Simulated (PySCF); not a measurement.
# C2H6F2Si2: core binding energies at several levels of theory, part 2 of 3

PySCF 2.14.0. Atoms count from 0. Earlier steps stand in the parts before.

## 5. Core holes by ΔSCF: PBE, X2C

The job: settings as JSON, then the geometry in Å.

```
{"job": {"kind": "xps", "xc": "PBE"}, "charge": 0, "multiplicity": 1}
F      1.654808     0.506091     1.659494
C      1.271347     0.254240     0.375292
F      2.380397     0.317555    -0.409159
Si    -0.249498     1.323496    -0.222143
C     -1.295322    -0.261107    -0.354198
Si     0.176735    -1.349757     0.165786
H     -0.725454     2.293516     0.808192
H     -0.010037     2.006972    -1.527835
H     -1.673187    -0.472857    -1.365860
H     -2.147458    -0.294623     0.341410
H     -0.019586    -2.104546     1.438913
H      0.671626    -2.253078    -0.915305
```

Method: delta-SCF UKS PBE, pcX-2 on the ionised atom, pcseg-1 elsewhere, spin-free X2C.

Standard output:

```text
ground state, core basis on atom 0 (F), 153 functions
  cycle   1  E = -859.06790533  |g| = 7.08e-01
  cycle   2  E = -858.82365099  |g| = 1.35e+00
  cycle   3  E = -859.16047261  |g| = 1.13e-01
  cycle   4  E = -859.16212181  |g| = 6.89e-02
  cycle   5  E = -859.16318051  |g| = 8.83e-03
  cycle   6  E = -859.16319484  |g| = 6.19e-03
  cycle   7  E = -859.16320081  |g| = 6.36e-04
  cycle   8  E = -859.16320183  |g| = 3.99e-04
  E(ground) = -859.16345316 Eh
hole in F 1s of atom 0
  cycle   1  E = -832.83583395  |g| = 2.62e+00
  cycle   2  E = -831.62243949  |g| = 2.69e+00
  cycle   3  E = -833.20700844  |g| = 9.91e-01
  cycle   4  E = -833.61243492  |g| = 5.69e-01
  cycle   5  E = -833.74605297  |g| = 1.50e-01
  cycle   6  E = -833.75112550  |g| = 9.28e-02
  cycle   7  E = -833.75409238  |g| = 1.63e-02
  cycle   8  E = -833.75422201  |g| = 5.53e-03
  cycle   9  E = -833.75423556  |g| = 1.56e-03
  cycle  10  E = -833.75423725  |g| = 2.73e-04
  E(ion) = -833.75422562 Eh   <S^2> = 0.7547   hole on atom = 1.000   binding energy = 691.420 eV
ground state, core basis on atom 1 (C), 153 functions
  cycle   1  E = -859.12127898  |g| = 1.03e-01
  cycle   2  E = -859.11807468  |g| = 1.55e-01
  cycle   3  E = -859.12207400  |g| = 3.05e-02
  cycle   4  E = -859.12223422  |g| = 6.07e-03
  cycle   5  E = -859.12224128  |g| = 1.02e-03
  cycle   6  E = -859.12224222  |g| = 3.54e-04
  E(ground) = -859.12196099 Eh
hole in C 1s of atom 1
  cycle   1  E = -847.78425461  |g| = 1.53e+00
  cycle   2  E = -840.43029101  |g| = 3.65e+00
  cycle   3  E = -847.73403270  |g| = 1.18e+00
  cycle   4  E = -848.20574163  |g| = 6.59e-01
  cycle   5  E = -848.34489002  |g| = 2.02e-01
  cycle   6  E = -848.35926565  |g| = 6.52e-02
  cycle   7  E = -848.36138813  |g| = 1.35e-02
  cycle   8  E = -848.36149193  |g| = 1.80e-03
  cycle   9  E = -848.36149120  |g| = 1.37e-03
  cycle  10  E = -848.36149429  |g| = 4.31e-04
  E(ion) = -848.36114428 Eh   <S^2> = 0.7642   hole on atom = 1.000   binding energy = 292.817 eV
ground state, core basis on atom 3 (Si), 164 functions
  cycle   1  E = -859.17966353  |g| = 2.69e-01
  cycle   2  E = -859.17895197  |g| = 7.80e-02
  cycle   3  E = -859.17732528  |g| = 1.10e-01
  cycle   4  E = -859.18009408  |g| = 1.58e-02
  cycle   5  E = -859.18013428  |g| = 3.30e-03
  cycle   6  E = -859.18013508  |g| = 6.73e-04
  cycle   7  E = -859.18013633  |g| = 1.42e-04
  E(ground) = -859.18059925 Eh
hole in Si 1s of atom 3
  cycle   1  E = -790.34671171  |g| = 4.42e+00
  cycle   2  E = -789.94973912  |g| = 2.48e+00
  cycle   3  E = -790.70356050  |g| = 1.12e+00
  cycle   4  E = -791.34444028  |g| = 4.92e-01
  cycle   5  E = -791.41671659  |g| = 2.43e-01
  cycle   6  E = -791.43998368  |g| = 4.61e-02
  cycle   7  E = -791.44062281  |g| = 2.89e-02
  cycle   8  E = -791.44108722  |g| = 2.68e-03
  cycle   9  E = -791.44109186  |g| = 6.58e-04
  cycle  10  E = -791.44109262  |g| = 3.15e-04
  E(ion) = -791.44163136 Eh   <S^2> = 0.7516   hole on atom = 1.000   binding energy = 1843.271 eV
hole in Si 2p of atom 3
  cycle   1  E = -854.93278338  |g| = 1.24e+00
  cycle   2  E = -854.44633805  |g| = 1.42e+00
  cycle   3  E = -855.16848212  |g| = 4.41e-01
  cycle   4  E = -855.26156615  |g| = 1.62e-01
  cycle   5  E = -855.26683561  |g| = 7.90e-02
  cycle   6  E = -855.26992055  |g| = 2.04e-02
  cycle   7  E = -855.27013032  |g| = 3.76e-03
  cycle   8  E = -855.27013793  |g| = 8.82e-04
  cycle   9  E = -855.27013916  |g| = 4.39e-04
  E(ion) = -855.27067220 Eh   <S^2> = 0.7525   hole on atom = 1.002   binding energy = 106.395 eV
  2p3/2 = 106.177 eV   2p1/2 = 106.800 eV
ground state, core basis on atom 4 (C), 153 functions
  cycle   1  E = -859.11378617  |g| = 7.33e-02
  cycle   2  E = -859.11364352  |g| = 2.97e-02
  cycle   3  E = -859.11352263  |g| = 3.69e-02
  cycle   4  E = -859.11389573  |g| = 5.37e-03
  cycle   5  E = -859.11390611  |g| = 3.72e-04
  E(ground) = -859.11419495 Eh
hole in C 1s of atom 4
  cycle   1  E = -847.90276496  |g| = 1.53e+00
  cycle   2  E = -846.79101164  |g| = 2.10e+00
  cycle   3  E = -848.42101718  |g| = 3.66e-01
  cycle   4  E = -848.46589579  |g| = 1.97e-01
  cycle   5  E = -848.48093112  |g| = 6.54e-02
  cycle   6  E = -848.48253403  |g| = 1.35e-02
  cycle   7  E = -848.48259781  |g| = 5.64e-03
  cycle   8  E = -848.48261279  |g| = 1.39e-03
  cycle   9  E = -848.48261438  |g| = 4.12e-04
  E(ion) = -848.48293471 Eh   <S^2> = 0.7613   hole on atom = 1.000   binding energy = 289.291 eV
```

Wall time 22 s (1 thread of Arm Neoverse V1, shared host); peak memory 0.56 GiB.

The holes in one table. −ε is the ground-state orbital energy:

```
       hole  stands for                                          environment  ΔSCF (eV; 2p as the shell's mean)  −ε (eV)   ⟨S²⟩
  F1s on F0      F0, F2                              fluorine of a CF2 group                             691.42    660.8  0.755
  C1s on C1          C1  fully substituted sp3 carbon bonded to 2 F and 2 Si                             292.82    272.7  0.764
Si1s on Si3    Si3, Si5     silicon bonded to 2 C, 2 H, in a 4-membered ring                            1843.27   1783.7  0.752
Si2p on Si3    Si3, Si5     silicon bonded to 2 C, 2 H, in a 4-membered ring                             106.39     94.3  0.753
  C1s on C4          C4                               sp3 CH2 bonded to 2 Si                             289.29    269.2  0.761
```

Each hole run stands for the others of its class of like atoms.

With the spin-orbit splitting: Si3 2p3/2 106.18, 2p1/2 106.80 eV. The table gives each 2p level as the mean over the whole 2p shell (two parts 2p3/2, one part 2p1/2), which differs a little from the single hole in the log.

## 6. Core-electron binding energies: HF, X2C

Settings changed since step 5:

```diff
@@ -1,2 +1,2 @@
-{"job": {"kind": "xps", "xc": "PBE"}, "charge": 0, "multiplicity": 1}
+{"job": {"kind": "xps", "xc": "HF"}, "charge": 0, "multiplicity": 1}
 F      1.654808     0.506091     1.659494
```

Method: delta-SCF UKS HF, pcX-2 on the ionised atom, pcseg-1 elsewhere, spin-free X2C.

Standard output:

```text
ground state, core basis on atom 0 (F), 153 functions
  cycle   1  E = -857.04071443  |g| = 7.31e-01
  cycle   2  E = -857.14196143  |g| = 4.64e-01
  cycle   3  E = -857.17942476  |g| = 6.58e-02
  cycle   4  E = -857.18148314  |g| = 1.66e-02
  cycle   5  E = -857.18159471  |g| = 4.67e-03
  cycle   6  E = -857.18160594  |g| = 1.18e-03
  cycle   7  E = -857.18160678  |g| = 3.21e-04
  E(ground) = -857.18160678 Eh
hole in F 1s of atom 0
  cycle   1  E = -830.85917481  |g| = 2.56e+00
  cycle   2  E = -831.52859391  |g| = 1.18e+00
  cycle   3  E = -831.75926490  |g| = 9.12e-02
  cycle   4  E = -831.76148049  |g| = 2.70e-02
  cycle   5  E = -831.76177917  |g| = 1.25e-02
  cycle   6  E = -831.76188123  |g| = 3.91e-03
  cycle   7  E = -831.76189423  |g| = 1.37e-03
  cycle   8  E = -831.76189628  |g| = 5.78e-04
  cycle   9  E = -831.76189687  |g| = 2.21e-04
  E(ion) = -831.76189687 Eh   <S^2> = 0.7621   hole on atom = 1.000   binding energy = 691.706 eV
ground state, core basis on atom 1 (C), 153 functions
  cycle   1  E = -857.14095707  |g| = 6.46e-02
  cycle   2  E = -857.14142289  |g| = 3.67e-02
  cycle   3  E = -857.14162956  |g| = 4.40e-03
  cycle   4  E = -857.14163467  |g| = 7.07e-04
  cycle   5  E = -857.14163500  |g| = 2.24e-04
  E(ground) = -857.14163500 Eh
hole in C 1s of atom 1
  cycle   1  E = -845.76861871  |g| = 1.49e+00
  cycle   2  E = -846.06221899  |g| = 9.38e-01
  cycle   3  E = -846.33009116  |g| = 1.77e-01
  cycle   4  E = -846.34115301  |g| = 5.07e-02
  cycle   5  E = -846.34247853  |g| = 1.97e-02
  cycle   6  E = -846.34314614  |g| = 1.24e-02
  cycle   7  E = -846.34361456  |g| = 6.04e-03
  cycle   8  E = -846.34372584  |g| = 2.71e-03
  cycle   9  E = -846.34374192  |g| = 1.32e-03
  cycle  10  E = -846.34374573  |g| = 5.60e-04
  cycle  11  E = -846.34374642  |g| = 2.14e-04
  E(ion) = -846.34374642 Eh   <S^2> = 0.8068   hole on atom = 1.000   binding energy = 293.826 eV
ground state, core basis on atom 3 (Si), 164 functions
  cycle   1  E = -857.19576642  |g| = 7.47e-02
  cycle   2  E = -857.19603050  |g| = 1.06e-02
  cycle   3  E = -857.19605295  |g| = 4.45e-03
  cycle   4  E = -857.19605783  |g| = 1.03e-03
  cycle   5  E = -857.19605832  |g| = 4.18e-04
  E(ground) = -857.19605832 Eh
hole in Si 1s of atom 3
  cycle   1  E = -788.23789044  |g| = 4.32e+00
  cycle   2  E = -789.18166684  |g| = 1.02e+00
  cycle   3  E = -789.29212958  |g| = 1.01e-01
  cycle   4  E = -789.29542305  |g| = 2.93e-02
  cycle   5  E = -789.29578789  |g| = 8.17e-03
  cycle   6  E = -789.29584728  |g| = 3.81e-03
  cycle   7  E = -789.29587293  |g| = 2.12e-03
  cycle   8  E = -789.29588678  |g| = 1.19e-03
  cycle   9  E = -789.29589185  |g| = 5.66e-04
  cycle  10  E = -789.29589308  |g| = 1.78e-04
  E(ion) = -789.29589308 Eh   <S^2> = 0.7562   hole on atom = 1.000   binding energy = 1847.658 eV
hole in Si 2p of atom 3
  cycle   1  E = -852.95006085  |g| = 1.21e+00
  cycle   2  E = -853.23829147  |g| = 4.17e-01
  cycle   3  E = -853.27485583  |g| = 4.05e-02
  cycle   4  E = -853.27575092  |g| = 2.03e-02
  cycle   5  E = -853.27602585  |g| = 8.52e-03
  cycle   6  E = -853.27615394  |g| = 5.08e-03
  cycle   7  E = -853.27623053  |g| = 2.77e-03
  cycle   8  E = -853.27626101  |g| = 1.17e-03
  cycle   9  E = -853.27626531  |g| = 4.47e-04
  E(ion) = -853.27626531 Eh   <S^2> = 0.7679   hole on atom = 1.002   binding energy = 106.663 eV
  2p3/2 = 106.477 eV   2p1/2 = 107.071 eV
ground state, core basis on atom 4 (C), 153 functions
  cycle   1  E = -857.12957832  |g| = 2.82e-02
  cycle   2  E = -857.12969169  |g| = 4.42e-03
  cycle   3  E = -857.12969815  |g| = 1.80e-03
  cycle   4  E = -857.12969916  |g| = 4.23e-04
  E(ground) = -857.12969916 Eh
hole in C 1s of atom 4
  cycle   1  E = -845.90302579  |g| = 1.50e+00
  cycle   2  E = -846.24513497  |g| = 8.21e-01
  cycle   3  E = -846.47297353  |g| = 1.05e-01
  cycle   4  E = -846.47773382  |g| = 2.05e-02
  cycle   5  E = -846.47829362  |g| = 1.29e-02
  cycle   6  E = -846.47861054  |g| = 6.55e-03
  cycle   7  E = -846.47871086  |g| = 2.01e-03
  cycle   8  E = -846.47871805  |g| = 8.08e-04
  cycle   9  E = -846.47871875  |g| = 2.31e-04
  E(ion) = -846.47871875 Eh   <S^2> = 0.7857   hole on atom = 1.000   binding energy = 289.828 eV
```

Run time: 28 s. Hardware: 1 thread of Arm Neoverse V1, shared host; peak memory 0.54 GiB.

Binding energies by hole, beside the orbital energy of the ground state; the difference holds orbital relaxation and, for a density functional, its self-interaction error:

```
       hole  stands for                                          environment  ΔSCF (eV; 2p as the shell's mean)  −ε (eV)   ⟨S²⟩
  F1s on F0      F0, F2                              fluorine of a CF2 group                             691.71    716.3  0.762
  C1s on C1          C1  fully substituted sp3 carbon bonded to 2 F and 2 Si                             293.83    309.5  0.807
Si1s on Si3    Si3, Si5     silicon bonded to 2 C, 2 H, in a 4-membered ring                            1847.66   1876.4  0.756
Si2p on Si3    Si3, Si5     silicon bonded to 2 C, 2 H, in a 4-membered ring                             106.68    115.5  0.768
  C1s on C4          C4                               sp3 CH2 bonded to 2 Si                             289.83    305.5  0.786
```

Each hole run stands for the others of its class of like atoms.

With the spin-orbit splitting: Si3 2p3/2 106.48, 2p1/2 107.07 eV. The table gives each 2p level as the mean over the whole 2p shell (two parts 2p3/2, one part 2p1/2), which differs a little from the single hole in the log.

## 7. Core-electron binding energies: SCAN, X2C

Settings changed since step 6:

```diff
@@ -1,2 +1,2 @@
-{"job": {"kind": "xps", "xc": "HF"}, "charge": 0, "multiplicity": 1}
+{"job": {"kind": "xps", "basis": "pcX-1"}, "charge": 0, "multiplicity": 1}
 F      1.654808     0.506091     1.659494
```

Level: delta-SCF UKS SCAN, pcX-1 on the ionised atom, pcseg-1 elsewhere, spin-free X2C.

Standard output:

```text
ground state, core basis on atom 0 (F), 132 functions
  cycle   1  E = -859.49942084  |g| = 7.36e-01
  cycle   2  E = -859.32984294  |g| = 1.22e+00
  cycle   3  E = -859.59313998  |g| = 1.06e-01
  cycle   4  E = -859.59477050  |g| = 5.62e-02
  cycle   5  E = -859.59556580  |g| = 7.77e-03
  cycle   6  E = -859.59557700  |g| = 4.99e-03
  cycle   7  E = -859.59558431  |g| = 1.03e-03
  cycle   8  E = -859.59558162  |g| = 4.77e-04
  E(ground) = -859.65665891 Eh
hole in F 1s of atom 0
  cycle   1  E = -833.24696894  |g| = 2.57e+00
  cycle   2  E = -832.91631042  |g| = 2.24e+00
  cycle   3  E = -833.97219497  |g| = 6.19e-01
  cycle   4  E = -834.04068874  |g| = 4.93e-01
  cycle   5  E = -834.13038984  |g| = 7.04e-02
  cycle   6  E = -834.13166252  |g| = 4.03e-02
  cycle   7  E = -834.13243920  |g| = 6.48e-03
  cycle   8  E = -834.13245873  |g| = 2.20e-03
  cycle   9  E = -834.13246257  |g| = 7.26e-04
  cycle  10  E = -834.13246373  |g| = 2.45e-04
  E(ion) = -834.19975983 Eh   <S^2> = 0.7568   hole on atom = 1.000   binding energy = 692.718 eV
ground state, core basis on atom 1 (C), 132 functions
  cycle   1  E = -859.59668116  |g| = 4.63e-02
  cycle   2  E = -859.59611478  |g| = 6.61e-02
  cycle   3  E = -859.59706624  |g| = 8.40e-03
  cycle   4  E = -859.59707762  |g| = 5.47e-03
  cycle   5  E = -859.59708020  |g| = 6.69e-04
  cycle   6  E = -859.59708077  |g| = 2.56e-04
  E(ground) = -859.65530053 Eh
hole in C 1s of atom 1
  cycle   1  E = -848.21809945  |g| = 1.51e+00
  cycle   2  E = -843.32403014  |g| = 3.08e+00
  cycle   3  E = -848.41161625  |g| = 8.82e-01
  cycle   4  E = -848.69683101  |g| = 5.18e-01
  cycle   5  E = -848.78665061  |g| = 1.69e-01
  cycle   6  E = -848.79555985  |g| = 4.58e-02
  cycle   7  E = -848.79655719  |g| = 1.28e-02
  cycle   8  E = -848.79663432  |g| = 7.98e-03
  cycle   9  E = -848.79665736  |g| = 2.83e-03
  cycle  10  E = -848.79666242  |g| = 8.93e-04
  cycle  11  E = -848.79666193  |g| = 3.73e-04
  E(ion) = -848.85692386 Eh   <S^2> = 0.7753   hole on atom = 1.000   binding energy = 293.839 eV
ground state, core basis on atom 3 (Si), 144 functions
  cycle   1  E = -859.69419379  |g| = 1.82e-01
  cycle   2  E = -859.69371452  |g| = 6.20e-02
  cycle   3  E = -859.69325491  |g| = 7.33e-02
  cycle   4  E = -859.69465046  |g| = 9.14e-03
  cycle   5  E = -859.69465785  |g| = 4.13e-03
  cycle   6  E = -859.69466098  |g| = 2.24e-04
  E(ground) = -859.71218466 Eh
hole in Si 1s of atom 3
  cycle   1  E = -790.75598146  |g| = 4.35e+00
  cycle   2  E = -790.76501846  |g| = 2.16e+00
  cycle   3  E = -791.37007838  |g| = 8.84e-01
  cycle   4  E = -791.77139542  |g| = 3.56e-01
  cycle   5  E = -791.81138114  |g| = 1.49e-01
  cycle   6  E = -791.81953547  |g| = 3.47e-02
  cycle   7  E = -791.81999413  |g| = 1.81e-02
  cycle   8  E = -791.82017975  |g| = 2.82e-03
  cycle   9  E = -791.82018502  |g| = 5.48e-04
  cycle  10  E = -791.82018528  |g| = 2.91e-04
  E(ion) = -791.84699466 Eh   <S^2> = 0.7527   hole on atom = 1.000   binding energy = 1846.706 eV
hole in Si 2p of atom 3
  cycle   1  E = -855.41112584  |g| = 1.23e+00
  cycle   2  E = -855.17942636  |g| = 1.17e+00
  cycle   3  E = -855.67263231  |g| = 3.62e-01
  cycle   4  E = -855.73418606  |g| = 1.24e-01
  cycle   5  E = -855.73754529  |g| = 5.39e-02
  cycle   6  E = -855.73896462  |g| = 1.35e-02
  cycle   7  E = -855.73905385  |g| = 3.81e-03
  cycle   8  E = -855.73906223  |g| = 8.44e-04
  cycle   9  E = -855.73906394  |g| = 4.55e-04
  E(ion) = -855.76909659 Eh   <S^2> = 0.7528   hole on atom = 1.002   binding energy = 107.297 eV
  2p3/2 = 107.076 eV   2p1/2 = 107.696 eV
ground state, core basis on atom 4 (C), 132 functions
  cycle   1  E = -859.59722655  |g| = 4.78e-02
  cycle   2  E = -859.59686994  |g| = 5.84e-02
  cycle   3  E = -859.59781010  |g| = 9.37e-03
  cycle   4  E = -859.59782856  |g| = 3.42e-03
  cycle   5  E = -859.59783312  |g| = 8.12e-04
  cycle   6  E = -859.59783497  |g| = 2.53e-04
  E(ground) = -859.65701647 Eh
hole in C 1s of atom 4
  cycle   1  E = -848.35450608  |g| = 1.51e+00
  cycle   2  E = -847.61731057  |g| = 1.83e+00
  cycle   3  E = -848.88316398  |g| = 3.53e-01
  cycle   4  E = -848.92855521  |g| = 1.42e-01
  cycle   5  E = -848.93545202  |g| = 5.80e-02
  cycle   6  E = -848.93658607  |g| = 1.30e-02
  cycle   7  E = -848.93665420  |g| = 5.23e-03
  cycle   8  E = -848.93667182  |g| = 1.71e-03
  cycle   9  E = -848.93667319  |g| = 9.13e-04
  cycle  10  E = -848.93667269  |g| = 6.72e-04
  cycle  11  E = -848.93667469  |g| = 1.11e-04
  E(ion) = -848.99568049 Eh   <S^2> = 0.7690   hole on atom = 1.000   binding energy = 290.110 eV
```

It took 30 s on 1 thread of Arm Neoverse V1, shared host; peak memory 0.53 GiB.

Binding energies by hole, beside the orbital energy of the ground state; the difference holds orbital relaxation and, for a density functional, its self-interaction error:

```
       hole  stands for                                          environment  ΔSCF (eV; 2p as the shell's mean)  −ε (eV)   ⟨S²⟩
  F1s on F0      F0, F2                              fluorine of a CF2 group                             692.72    666.5  0.757
  C1s on C1          C1  fully substituted sp3 carbon bonded to 2 F and 2 Si                             293.84    277.2  0.775
Si1s on Si3    Si3, Si5     silicon bonded to 2 C, 2 H, in a 4-membered ring                            1846.71   1793.7  0.753
Si2p on Si3    Si3, Si5     silicon bonded to 2 C, 2 H, in a 4-membered ring                             107.28     96.6  0.753
  C1s on C4          C4                               sp3 CH2 bonded to 2 Si                             290.11    273.6  0.769
```

Each hole run stands for the others of its class of like atoms.

With the spin-orbit splitting: Si3 2p3/2 107.08, 2p1/2 107.70 eV. The table gives each 2p level as the mean over the whole 2p shell (two parts 2p3/2, one part 2p1/2), which differs a little from the single hole in the log.

(Continued in part 3 of 3.)
